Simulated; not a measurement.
**H3SSn: vertical and adiabatic energies of changing the electron count from a Python script**

Aim: vertical and adiabatic energies of changing the electron count, for H3SSn, run from a script. SMILES: [SH][SnH2].

Program: an electronic-structure code, driven from Python. Level of theory: PBE0+D4/def2-SVP. These are calculated values, not measurements.

## (1) Starting point

Bond lengths: S1–Sn2 2.469 Å, S1–H3 1.414 Å, Sn2–H4 1.672 Å, Sn2–H5 1.748 Å. Angles: S1–Sn2–H4 110.2°, S1–Sn2–H5 109.9°, H4–Sn2–H5 109.5°, Sn2–S1–H3 89.0°.

No structure file is read: the coordinates are typed or built in the script.

## (2) The script

adiabatic_h3ssn.py reads:

```python
# -*- coding: utf-8 -*-
"""How H3SSn relaxes after losing an electron."""

import itertools

import dft as az
from ase import Atoms
from ase.data import atomic_numbers, covalent_radii
import numpy as np

atoms = Atoms(["S", "Sn", "H", "H", "H"], positions=[
    [1.0378, -0.8553, 1.128],
    [-0.0511, 0.3995, -0.6984],
    [0.3205, -2.0081, 0.7315],
    [-1.7144, 0.3189, -0.5438],
    [0.457, 2.0714, -0.6587],
])
geometry = az.Crystal.molecule_from_ase(atoms)

base = (
    geometry.calculation()
    .basis(gaussian="def2-SVP")
    .functional("pbe0", dispersion="d4")
    .spin("collinear", total=1)
)
symbols = [site.symbol for site in geometry.cartesian_sites]
start = np.array([site.position_ang for site in geometry.cartesian_sites], dtype=float)
r = base.relax(force_tolerance=0.01, max_steps=100).run(threads=1, backend="cpu").report
end = np.array(r["positions_ang"])

minimum = az.Crystal.molecule()
for symbol, place in zip(symbols, end):
    minimum = minimum.atom(symbol, place.tolist())
ion = (
    minimum.calculation()
    .basis(gaussian="def2-SVP")
    .functional("pbe0", dispersion="d4")
    .charge(1)
)
vertical = ion.run(threads=1, backend="cpu").report
settled = ion.relax(force_tolerance=0.01, max_steps=80).run(threads=1, backend="cpu").report
print(f"vertical ionisation energy   {vertical['free_energy_ev'] - r['free_energy_ev']:.3f} eV")
print(f"adiabatic, no zero point     {settled['free_energy_ev'] - r['free_energy_ev']:.3f} eV")
print(f"relaxation energy of the ion {vertical['free_energy_ev'] - settled['free_energy_ev']:.3f} eV")
ionised = np.array(settled["positions_ang"])
# pairs closer than 1.2 times the sum of covalent radii, before or after
radius = [covalent_radii[atomic_numbers[s]] for s in symbols]
span = lambda where, i, j: np.linalg.norm(where[i] - where[j])
bonded = [(i, j) for i, j in itertools.combinations(range(len(symbols)), 2) if min(span(end, i, j), span(ionised, i, j)) < 1.2 * (radius[i] + radius[j])]
print("pair        before    after (A)")
for i, j in bonded:
    print(f"{symbols[i]}{i}-{symbols[j]}{j}".ljust(10), f"{span(end, i, j):8.4f} {span(ionised, i, j):8.4f}")
```

## (3) The calls as engine input

The package turns the script's settings into the engine's input (first run):

```yaml
crystal:
  periodic: [false, false, false]
  atoms:
    - { symbol: S, position_ang: [1.0378, -0.8553, 1.128] }
    - { symbol: Sn, position_ang: [-0.0511, 0.3995, -0.6984] }
    - { symbol: H, position_ang: [0.3205, -2.0081, 0.7315] }
    - { symbol: H, position_ang: [-1.7144, 0.3189, -0.5438] }
    - { symbol: H, position_ang: [0.457, 2.0714, -0.6587] }
basis:
  gaussian:
    orbitals: def2-SVP
hamiltonian:
  xc: pbe0
  dispersion: d4
magnetization:
  spin_polarized: true
  initial_magnetization: 1.0
relax:
  f_tol: 0.01
  max_steps: 100
```

## (4) Running it

Run with:

```bash
> python adiabatic_h3ssn.py
```

What it wrote:

```text
vertical ionisation energy   8.199 eV
adiabatic, no zero point     7.308 eV
relaxation energy of the ion 0.891 eV
pair        before    after (A)
S0-Sn1       2.4381   2.3250
S0-H2        1.3513   1.3571
Sn1-H3       1.7368   1.6922
Sn1-H4       1.7301   1.6896
```

Wall time 22 s (1 thread of Intel Xeon 6975P-C (Granite Rapids), shared host); peak memory 0.23 GiB.

## (5) What changed from run to run

The engine's inputs for the other runs:

Run 2, against run 1:

```diff
@@ -4,5 +4,5 @@
-    - { symbol: S, position_ang: [1.0378, -0.8553, 1.128] }
-    - { symbol: Sn, position_ang: [-0.0511, 0.3995, -0.6984] }
-    - { symbol: H, position_ang: [0.3205, -2.0081, 0.7315] }
-    - { symbol: H, position_ang: [-1.7144, 0.3189, -0.5438] }
-    - { symbol: H, position_ang: [0.457, 2.0714, -0.6587] }
+    - { symbol: S, position_ang: [1.0667694178792535, -0.8397168640478132, 0.9867429596180618] }
+    - { symbol: Sn, position_ang: [-0.032212372018566145, 0.39777259187598385, -0.80351757149328] }
+    - { symbol: H, position_ang: [0.28067681076776974, -1.929779164792356, 0.8455230773402095] }
+    - { symbol: H, position_ang: [-1.7463299454060746, 0.27307179382505603, -0.5529388080874552] }
+    - { symbol: H, position_ang: [0.4808960887776178, 2.025051643139129, -0.5172096573775367] }
@@ -15,6 +15 @@
-magnetization:
-  spin_polarized: true
-  initial_magnetization: 1.0
-relax:
-  f_tol: 0.01
-  max_steps: 100
+total_charge: 1.0
```

Run 3, against run 1:

```diff
@@ -4,5 +4,5 @@
-    - { symbol: S, position_ang: [1.0378, -0.8553, 1.128] }
-    - { symbol: Sn, position_ang: [-0.0511, 0.3995, -0.6984] }
-    - { symbol: H, position_ang: [0.3205, -2.0081, 0.7315] }
-    - { symbol: H, position_ang: [-1.7144, 0.3189, -0.5438] }
-    - { symbol: H, position_ang: [0.457, 2.0714, -0.6587] }
+    - { symbol: S, position_ang: [1.0667694178792535, -0.8397168640478132, 0.9867429596180618] }
+    - { symbol: Sn, position_ang: [-0.032212372018566145, 0.39777259187598385, -0.80351757149328] }
+    - { symbol: H, position_ang: [0.28067681076776974, -1.929779164792356, 0.8455230773402095] }
+    - { symbol: H, position_ang: [-1.7463299454060746, 0.27307179382505603, -0.5529388080874552] }
+    - { symbol: H, position_ang: [0.4808960887776178, 2.025051643139129, -0.5172096573775367] }
@@ -15,3 +15 @@
-magnetization:
-  spin_polarized: true
-  initial_magnetization: 1.0
+total_charge: 1.0
@@ -20 +18 @@
-  max_steps: 100
+  max_steps: 80
```

## (6) What each run gave

The 3 runs, in the order started:

```csv
run,kind of run,system,unpaired or total moment,energy (eV),<S²>,SCF cycles in all,CPU time (s)
1,relaxation,H3SSn,1,-16708.0147,0.75,76,12
2,single point,"H3SSn, charge +1",not set,-16699.8153,0.00,18,0.78
3,relaxation,"H3SSn, charge +1",not set,-16700.7064,0.00,73,8.4
```

Totals carry meaning only in balanced differences at one level of theory.

## (7) Path of the relaxation of run 1

Relaxation path:

```
step  energy from step 1 (eV)  largest force component (eV/Å)
   1                   0.0000                          1.0999
   2                  -0.0941                          0.6806
   3                  -0.1126                          0.1731
   4                  -0.1164                          0.0782
   5                  -0.1179                          0.0588
   6                  -0.1189                          0.0290
   7                  -0.1190                          0.0067
```

Step 1 is the start.

Before: Bond lengths: S1–Sn2 2.469 Å, S1–H3 1.414 Å, Sn2–H4 1.672 Å, Sn2–H5 1.748 Å. Angles: S1–Sn2–H4 110.2°, S1–Sn2–H5 109.9°, H4–Sn2–H5 109.5°, Sn2–S1–H3 89.0°.

After: Bond lengths: S1–Sn2 2.438 Å, S1–H3 1.351 Å, Sn2–H4 1.737 Å, Sn2–H5 1.730 Å. Angles: S1–Sn2–H4 107.6°, S1–Sn2–H5 102.8°, H4–Sn2–H5 109.7°, Sn2–S1–H3 94.0°.

## (8) The relaxation of run 3, step by step

The steps of the relaxation:

| step | energy from step 1 (eV) | largest force component (eV/Å) |
| --- | --- | --- |
| 1 | 0.0000 | 2.5445 |
| 2 | -0.5410 | 1.1734 |
| 3 | -0.8206 | 0.5102 |
| 4 | -0.8743 | 0.2383 |
| 5 | -0.8627 | 0.1576 |
| 6 | -0.8911 | 0.0358 |
| 7 | -0.8911 | 0.0056 |

Step 1 is the start. Step 5 was tried and not accepted.

Before: Bond lengths: S1–Sn2 2.438 Å, S1–H3 1.351 Å, Sn2–H4 1.737 Å, Sn2–H5 1.730 Å. Angles: S1–Sn2–H4 107.6°, S1–Sn2–H5 102.8°, H4–Sn2–H5 109.7°, Sn2–S1–H3 94.0°.

After: Bond lengths: S1–Sn2 2.325 Å, S1–H3 1.357 Å, Sn2–H4 1.692 Å, Sn2–H5 1.690 Å. Angles: S1–Sn2–H4 119.1°, S1–Sn2–H5 114.6°, H4–Sn2–H5 126.3°, Sn2–S1–H3 94.6°.

## (9) What came out

```
                                  quantity     value
                vertical ionisation energy  8.199 eV
adiabatic ionisation energy, no zero point  7.308 eV
                             runs compared         3
```

In words: The ionisation energy is a difference of two total energies at the neutral geometry; letting the ion relax lowers it by 0.89 eV. Run 1: The relaxation took 6 moves; the largest shift is 0.151 Å, of atom 5 (H). Run 3: After 5 moves the largest shift is 0.522 Å, of atom 2 (Sn). Caveats:
- The energies are electronic: no zero-point or thermal terms, and the basis set is short of its limit. The product may relax into another structure.
- def2 sets replace the cores of elements past krypton by effective core potentials.
- The species is open-shell (spin multiplicity 2).
- The spin of the ions was assumed; an unrestricted or higher-spin state can lie lower by tenths of an eV.
